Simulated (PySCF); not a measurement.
**C₃H₁₂GaN: runs on many settings**

Which settings matter for C₃H₁₂GaN (`C[N+](C)(C)[GaH3-]`), and how do bad ones show?

Computed with PySCF 2.14.0, with density-fitted response routines of our own, on a single molecule, in the gas phase or a continuum. Atoms count from 0, in the outputs and in this text.

## 1. Starting geometry

17 atoms, charge 0, multiplicity 1; geometry from: GFN2-xTB.

Bonds of the start (Å): C0–N1 1.46, N1–C2 1.46, N1–C3 1.46, N1–Ga4 2.08, C0–H5 1.10, C0–H6 1.09, C0–H7 1.09, C2–H8 1.09, C2–H9 1.10, C2–H10 1.09, C3–H11 1.10, C3–H12 1.09, C3–H13 1.09, Ga4–H14 1.54, Ga4–H15 1.54, Ga4–H16 1.54.

## 2. TDDFT and polarisability: PBE0/def2-SVPD

What the job is given:

```
{"job": {"kind": "uv", "xc": "PBE0", "basis": "def2-SVPD", "nstates": 25, "ntriplets": 5, "tda": true, "scf": {"diis": false, "max_cycle": 80}}, "charge": 0, "multiplicity": 1}
C     -0.537121    -0.801039     1.166359
N     -0.142519    -0.057305    -0.023368
C     -0.114541    -0.941247    -1.181866
C     -1.067084     1.044994    -0.256007
Ga     1.761821     0.717963     0.275951
H     -1.538281    -1.232538     1.058834
H     -0.520683    -0.130416     2.027635
H      0.185877    -1.599642     1.343042
H      0.215708    -0.374622    -2.054607
H     -1.100029    -1.376402    -1.380886
H      0.606371    -1.740972    -1.002027
H     -2.089172     0.686452    -0.419543
H     -1.050120     1.712868     0.607205
H     -0.736249     1.609673    -1.129689
H      1.536375     1.606722     1.507971
H      2.578329    -0.562489     0.503394
H      2.004318     1.450031    -1.052307
```

Level: TDA PBE0/def2-SVPD, vertical, gas phase, core orbitals frozen in the response.

Launch:

```console
OMP_NUM_THREADS=1 python probes_run.py task.json out
```

The driver reads the jobs from task.json and runs them one after another.

Output:

```text
final grid: 122376 points
cycle   1  E = -2100.2584997665  dE = -2.646e-01  |g| = 4.712e-01  |ddm| = 5.640e+00
cycle   2  E = -2100.2619358421  dE = -3.436e-03  |g| = 5.192e-01  |ddm| = 1.070e+00
cycle   3  E = -2100.2396603596  dE =  2.228e-02  |g| = 7.072e-01  |ddm| = 1.228e+00
cycle   4  E = -2100.2067211973  dE =  3.294e-02  |g| = 8.685e-01  |ddm| = 1.809e+00
cycle   5  E = -2100.1090847137  dE =  9.764e-02  |g| = 1.303e+00  |ddm| = 2.424e+00
cycle   6  E = -2099.9878786447  dE =  1.212e-01  |g| = 1.566e+00  |ddm| = 3.703e+00
cycle   7  E = -2099.4979172589  dE =  4.900e-01  |g| = 2.649e+00  |ddm| = 4.759e+00
cycle   8  E = -2098.9838505646  dE =  5.141e-01  |g| = 3.017e+00  |ddm| = 8.088e+00
cycle   9  E = -2090.6974735660  dE =  8.286e+00  |g| = 9.070e+00  |ddm| = 7.454e+01
cycle  10  E = -2078.5324962898  dE =  1.216e+01  |g| = 9.582e+00  |ddm| = 1.288e+02
[... 60 cycles left out ...]
cycle  71  E = -1740.1418960082  dE =  8.818e+01  |g| = 1.767e+01  |ddm| = 3.055e+02
cycle  72  E = -1828.3234768459  dE = -8.818e+01  |g| = 8.460e+00  |ddm| = 3.055e+02
cycle  73  E = -1740.1418960082  dE =  8.818e+01  |g| = 1.767e+01  |ddm| = 3.055e+02
cycle  74  E = -1828.3234768459  dE = -8.818e+01  |g| = 8.460e+00  |ddm| = 3.055e+02
cycle  75  E = -1740.1418960082  dE =  8.818e+01  |g| = 1.767e+01  |ddm| = 3.055e+02
cycle  76  E = -1828.3234768459  dE = -8.818e+01  |g| = 8.460e+00  |ddm| = 3.055e+02
cycle  77  E = -1740.1418960081  dE =  8.818e+01  |g| = 1.767e+01  |ddm| = 3.055e+02
cycle  78  E = -1828.3234768459  dE = -8.818e+01  |g| = 8.460e+00  |ddm| = 3.055e+02
cycle  79  E = -1740.1418960082  dE =  8.818e+01  |g| = 1.767e+01  |ddm| = 3.055e+02
cycle  80  E = -1828.3234768459  dE = -8.818e+01  |g| = 8.460e+00  |ddm| = 3.055e+02
SCF not converged, last energy = -1828.3234768459
```

Run time: 1.9 min. Hardware: 1 thread of Arm Neoverse V1, shared host; peak memory 0.77 GiB.

Diagnosis: The SCF swings between two densities 88.18 Eh apart: plain iteration without DIIS overshoots. The remedy is to turn DIIS on. Numbers printed on the way are no properties of the molecule.

## 3. Nuclear shieldings: B97-D/pcSseg-1 in chloroform

Settings changed since step 2:

```diff
@@ -1,2 +1,2 @@
-{"job": {"kind": "uv", "xc": "PBE0", "basis": "def2-SVPD", "nstates": 25, "ntriplets": 5, "tda": true, "scf": {"diis": false, "max_cycle": 80}}, "charge": 0, "multiplicity": 1}
+{"job": {"kind": "nmr", "xc": "B97-D", "basis": "pcSseg-1", "solvent": "chloroform", "pop": false, "grid": 1}, "charge": 0, "multiplicity": 1}
 C     -0.537121    -0.801039     1.166359
```

With the program's defaults for keys left out, this is: GIAO B97-D/pcSseg-1 NMR shielding, non-relativistic, IEF-PCM chloroform.

Output:

```text
final grid: 57744 points
cycle   1  E = -2101.6607470335  dE = -4.051e-01  |g| = 8.923e-01  |ddm| = 3.490e+00
cycle   2  E = -2101.6050128736  dE =  5.573e-02  |g| = 1.121e+00  |ddm| = 1.013e+00
cycle   3  E = -2101.7385221403  dE = -1.335e-01  |g| = 1.219e-01  |ddm| = 6.624e-01
cycle   4  E = -2101.7405556991  dE = -2.034e-03  |g| = 3.745e-02  |ddm| = 1.309e-01
cycle   5  E = -2101.7407996673  dE = -2.440e-04  |g| = 1.565e-02  |ddm| = 3.335e-02
cycle   6  E = -2101.7408469001  dE = -4.723e-05  |g| = 3.111e-03  |ddm| = 1.332e-02
cycle   7  E = -2101.7408491398  dE = -2.240e-06  |g| = 7.900e-04  |ddm| = 3.535e-03
cycle   8  E = -2101.7408492936  dE = -1.538e-07  |g| = 1.127e-04  |ddm| = 7.355e-04
cycle   9  E = -2101.7408492966  dE = -3.060e-09  |g| = 9.897e-06  |ddm| = 1.509e-04
cycle  10  E = -2101.7408492967  dE = -2.183e-11  |g| = 2.061e-06  |ddm| = 1.554e-05
converged SCF energy = -2101.7408492967

GIAO shielding tensors (ppm)
atom      isotropic    diamagn.    paramagn.     s11        s22        s33       span
  0 C      131.661     248.936    -117.275    105.977    109.370    179.636     73.659
  1 N      213.366     319.241    -105.875    198.235    220.843    221.021     22.786
  2 C      131.633     248.915    -117.282    105.930    109.383    179.585     73.655
  3 C      131.664     248.908    -117.243    105.993    109.339    179.661     73.668
  4 Ga    1403.139    2641.888   -1238.750   1339.437   1339.750   1530.229    190.791
  5 H       29.552      30.839      -1.288     26.195     26.714     35.747      9.552
  6 H       28.853      31.204      -2.351     24.579     27.214     34.766     10.187
  7 H       28.853      31.210      -2.357     24.575     27.222     34.762     10.187
  8 H       28.857      31.202      -2.345     24.583     27.215     34.773     10.190
  9 H       29.552      30.836      -1.284     26.197     26.716     35.742      9.545
 10 H       28.856      31.204      -2.348     24.584     27.213     34.772     10.188
 11 H       29.554      30.837      -1.283     26.198     26.716     35.747      9.549
 12 H       28.858      31.204      -2.346     24.583     27.219     34.772     10.189
 13 H       28.859      31.203      -2.344     24.589     27.213     34.776     10.188
 14 H       28.050      31.489      -3.439     21.226     25.137     37.787     16.562
 15 H       28.050      31.489      -3.438     21.224     25.132     37.795     16.571
 16 H       28.049      31.486      -3.437     21.226     25.128     37.792     16.566
```

Run time: 13 s. Hardware: 1 thread of Arm Neoverse V1, shared host; peak memory 0.76 GiB.

The references, computed at this level on geometries of the same kind, shield at (ppm): ¹H TMS 31.84, ¹³C TMS 182.4. Their shielding less the atom's gives the shift. The references are single molecules in the same continuum. Atoms listed in one row are averaged.

```tsv
atoms	environment	σ (ppm)	δ (ppm)
C0, C2, C3	methyl carbon bonded to N	131.7	50.7
H14, H15, H16	hydrogen on a Ga bonded to N	28.05	3.79
H5, H6, H7, H8, H9 and 4 more	hydrogen on a methyl carbon bonded to N	29.09	2.75
N1	donor nitrogen of a Lewis adduct	213.4	–
Ga4	Ga bonded to N, 3 H	1403	–
```

## 4. J couplings: HSE06/pcseg-1

Settings changed since step 3:

```diff
@@ -1,2 +1,2 @@
-{"job": {"kind": "nmr", "xc": "B97-D", "basis": "pcSseg-1", "solvent": "chloroform", "pop": false, "grid": 1}, "charge": 0, "multiplicity": 1}
+{"job": {"kind": "j", "xc": "HSE06", "basis": "pcseg-1", "scf": {"conv": 1e-07, "level_shift": 0.1}}, "charge": 0, "multiplicity": 1}
 C     -0.537121    -0.801039     1.166359
```

With the program's defaults for keys left out, this is: HSE06/pcseg-1 indirect spin-spin coupling, non-relativistic, gas phase.

Output:

```text
final grid: 122376 points
cycle   1  E = -2100.3941168823  dE = -2.997e-01  |g| = 2.456e-01  |ddm| = 3.633e+00
cycle   2  E = -2100.4072010327  dE = -1.308e-02  |g| = 1.651e-01  |ddm| = 4.757e-01
cycle   3  E = -2100.4120962205  dE = -4.895e-03  |g| = 5.689e-02  |ddm| = 1.508e-01
cycle   4  E = -2100.4127656765  dE = -6.695e-04  |g| = 8.101e-03  |ddm| = 4.723e-02
cycle   5  E = -2100.4127807440  dE = -1.507e-05  |g| = 2.518e-03  |ddm| = 1.245e-02
cycle   6  E = -2100.4127823632  dE = -1.619e-06  |g| = 5.359e-04  |ddm| = 2.846e-03
cycle   7  E = -2100.4127824803  dE = -1.171e-07  |g| = 7.772e-05  |ddm| = 6.391e-04
cycle   8  E = -2100.4127824821  dE = -1.795e-09  |g| = 1.383e-05  |ddm| = 1.174e-04
level shift removed, Fock matrix diagonalised once more
converged SCF energy = -2100.4127824821

Indirect spin-spin couplings (Hz)
  i      j    bonds     total        FC       PSO       DSO        SD
  0 C    1 N    1    -11.320   -10.492    -0.006    -0.137    -0.686
  0 C    2 C    2     -0.924    -0.713    -0.234     0.023         -
  0 C    3 C    2     -0.926    -0.715    -0.234     0.023         -
  0 C    5 H    1    140.237   138.970     0.361     0.906         -
  0 C    6 H    1    144.650   143.404     0.298     0.948         -
  0 C    7 H    1    144.613   143.367     0.298     0.948         -
  0 C    8 H    3      8.711     8.859     0.337    -0.485         -
  0 C    9 H    3      2.642     2.582    -0.005     0.065         -
  0 C   10 H    3      1.705     1.612    -0.031     0.125         -
  0 C   11 H    3      2.641     2.582    -0.005     0.064         -
  0 C   12 H    3      1.704     1.610    -0.031     0.125         -
  0 C   13 H    3      8.714     8.862     0.337    -0.485         -
  0 C   14 H    3      1.194     1.155    -0.026     0.065         -
  0 C   15 H    3      1.208     1.167    -0.026     0.067         -
  0 C   16 H    3      1.742     2.282     0.147    -0.688         -
  1 N    2 C    1    -11.318   -10.490    -0.006    -0.137    -0.686
  1 N    3 C    1    -11.329   -10.501    -0.005    -0.137    -0.685
  1 N    5 H    2      0.636     0.833    -0.172    -0.032     0.008
  1 N    6 H    2     -0.983    -0.745    -0.147    -0.087    -0.004
  1 N    7 H    2     -0.988    -0.750    -0.146    -0.088    -0.004
  1 N    8 H    2     -0.981    -0.744    -0.147    -0.087    -0.004
  1 N    9 H    2      0.639     0.836    -0.172    -0.032     0.008
  1 N   10 H    2     -0.976    -0.738    -0.146    -0.088    -0.004
  1 N   11 H    2      0.637     0.833    -0.172    -0.032     0.008
  1 N   12 H    2     -0.986    -0.748    -0.147    -0.087    -0.004
  1 N   13 H    2     -0.991    -0.753    -0.147    -0.087    -0.004
  1 N   14 H    2     -2.487    -2.566     0.030     0.056    -0.008
  1 N   15 H    2     -2.490    -2.569     0.030     0.056    -0.008
  1 N   16 H    2     -2.487    -2.566     0.030     0.057    -0.008
  2 C    3 C    2     -0.920    -0.710    -0.234     0.023         -
  2 C    5 H    3      2.651     2.591    -0.005     0.065         -
  2 C    6 H    3      8.714     8.861     0.337    -0.485         -
  2 C    7 H    3      1.698     1.605    -0.031     0.124         -
  2 C    8 H    1    144.669   143.425     0.298     0.947         -
  2 C    9 H    1    140.263   138.997     0.360     0.906         -
  2 C   10 H    1    144.572   143.326     0.299     0.947         -
  2 C   11 H    3      2.654     2.594    -0.005     0.065         -
  2 C   12 H    3      8.711     8.859     0.337    -0.485         -
  2 C   13 H    3      1.697     1.604    -0.031     0.125         -
  2 C   14 H    3      1.729     2.268     0.148    -0.687         -
  2 C   15 H    3      1.175     1.136    -0.025     0.064         -
  2 C   16 H    3      1.197     1.157    -0.026     0.065         -
  3 C    5 H    3      2.638     2.578    -0.005     0.064         -
  3 C    6 H    3      1.708     1.614    -0.031     0.125         -
  3 C    7 H    3      8.718     8.865     0.337    -0.485         -
  3 C    8 H    3      1.698     1.604    -0.031     0.125         -
  3 C    9 H    3      2.653     2.593    -0.005     0.065         -
  3 C   10 H    3      8.713     8.861     0.337    -0.485         -
  3 C   11 H    1    140.202   138.935     0.361     0.906         -
  3 C   12 H    1    144.590   143.344     0.299     0.947         -
  3 C   13 H    1    144.608   143.362     0.299     0.947         -
  3 C   14 H    3      1.202     1.161    -0.026     0.067         -
  3 C   15 H    3      1.732     2.272     0.147    -0.687         -
  3 C   16 H    3      1.177     1.139    -0.026     0.064         -
  5 H    6 H    2    -10.552   -10.347     1.831    -2.037         -
  5 H    7 H    2    -10.561   -10.355     1.830    -2.036         -
  5 H    8 H    4     -0.765    -0.351     1.210    -1.623         -
  5 H    9 H    4      0.580    -0.030    -0.939     1.548         -
  5 H   11 H    4      0.582    -0.026    -0.937     1.545         -
  5 H   13 H    4     -0.763    -0.350     1.210    -1.624         -
  5 H   14 H    4     -0.401    -0.013     0.768    -1.155         -
  5 H   15 H    4     -0.393    -0.007     0.767    -1.154         -
  5 H   16 H    4      2.193     3.425     0.851    -2.083         -
  6 H    7 H    2    -13.424   -13.448     1.761    -1.737         -
  6 H    8 H    4      2.307     2.924     1.439    -2.056         -
  6 H    9 H    4     -0.764    -0.351     1.209    -1.622         -
  6 H   10 H    4     -0.151     0.235     1.147    -1.533         -
  6 H   12 H    4      0.658    -0.312    -1.137     2.108         -
  6 H   14 H    4      1.247    -0.186    -0.828     2.261         -
  6 H   15 H    4     -0.407    -0.054     0.137    -0.491         -
  6 H   16 H    4     -1.725     0.495     0.486    -2.706         -
  7 H    8 H    4     -0.154     0.232     1.146    -1.531         -
  7 H   10 H    4      0.649    -0.321    -1.137     2.107         -
  7 H   11 H    4     -0.763    -0.350     1.210    -1.623         -
  7 H   13 H    4      2.310     2.927     1.439    -2.056         -
  7 H   14 H    4     -0.416    -0.056     0.139    -0.500         -
  7 H   15 H    4      1.248    -0.190    -0.831     2.269         -
  7 H   16 H    4     -1.721     0.498     0.484    -2.703         -
  8 H    9 H    2    -10.549   -10.343     1.831    -2.037         -
  8 H   10 H    2    -13.407   -13.427     1.763    -1.743         -
  8 H   13 H    4      0.653    -0.316    -1.135     2.104         -
  8 H   14 H    4     -1.717     0.494     0.485    -2.696         -
  8 H   15 H    4     -0.418    -0.056     0.140    -0.502         -
  8 H   16 H    4      1.242    -0.188    -0.826     2.256         -
  9 H   10 H    2    -10.562   -10.356     1.830    -2.037         -
  9 H   11 H    4      0.588    -0.022    -0.941     1.552         -
  9 H   12 H    4     -0.757    -0.344     1.209    -1.622         -
  9 H   14 H    4      2.182     3.410     0.851    -2.079         -
  9 H   15 H    4     -0.409    -0.020     0.767    -1.157         -
  9 H   16 H    4     -0.400    -0.013     0.767    -1.155         -
 10 H   11 H    4     -0.757    -0.343     1.209    -1.623         -
 10 H   12 H    4      2.319     2.936     1.440    -2.056         -
 10 H   14 H    4     -1.723     0.492     0.487    -2.702         -
 10 H   15 H    4      1.237    -0.189    -0.825     2.250         -
 10 H   16 H    4     -0.410    -0.055     0.138    -0.493         -
 11 H   12 H    2    -10.572   -10.366     1.831    -2.036         -
 11 H   13 H    2    -10.573   -10.368     1.830    -2.035         -
 11 H   14 H    4     -0.395    -0.009     0.768    -1.153         -
 11 H   15 H    4      2.188     3.418     0.851    -2.081         -
 11 H   16 H    4     -0.406    -0.016     0.767    -1.157         -
 12 H   13 H    2    -13.428   -13.450     1.762    -1.740         -
 12 H   14 H    4      1.253    -0.183    -0.830     2.266         -
 12 H   15 H    4     -1.721     0.495     0.485    -2.700         -
 12 H   16 H    4     -0.418    -0.056     0.140    -0.502         -
 13 H   14 H    4     -0.405    -0.054     0.138    -0.489         -
 13 H   15 H    4     -1.721     0.497     0.486    -2.704         -
 13 H   16 H    4      1.236    -0.189    -0.825     2.250         -
 14 H   15 H    2      5.033     9.863     0.312    -5.142         -
 14 H   16 H    2      5.031     9.852     0.311    -5.133         -
 15 H   16 H    2      5.059     9.886     0.312    -5.139         -
```

Run time: 41 s. Hardware: 1 thread of Arm Neoverse V1, shared host; peak memory 0.88 GiB.

The basis is not made for couplings: without tight functions at the nuclei these values are rough.

A choice of the couplings up to four bonds, sorted by the number of bonds, with means over like pairs; isotopes 13C, 1H, 15N:

```tsv
pair	bonds	J (Hz)	Fermi contact (Hz)
C0–H5	1	143.2	141.9
C0–N1	1	-11.3	-10.5
H5–H6	2	-11.5	-11.4
H14–H15	2	5.0	9.9
N1–H14	2	-2.5	-2.6
C0–H8	3	4.4	4.4
C0–H14	3	1.4	1.5
```

The spin-dipole term was solved for some atoms only; pairs without it lack that part.

The response was solved for the nuclei of C, H, N alone, so couplings that need other nuclei can be missing.

Quadrupole couplings from the field gradients of the same density:

```tsv
atom	isotope	eQq/h (MHz)	η
Ga4	69Ga	93.3	0.00
N1	14N	-3.578	0.00
```

Shifts (B97-D/pcSseg-1, unscaled) and these couplings together give the proton spectrum at 400 MHz below. Couplings to quadrupolar nuclei are left out.

¹H NMR δ 3.79 (br, 3H), 2.75 (s, 9H).

[end of part 1 of 2]
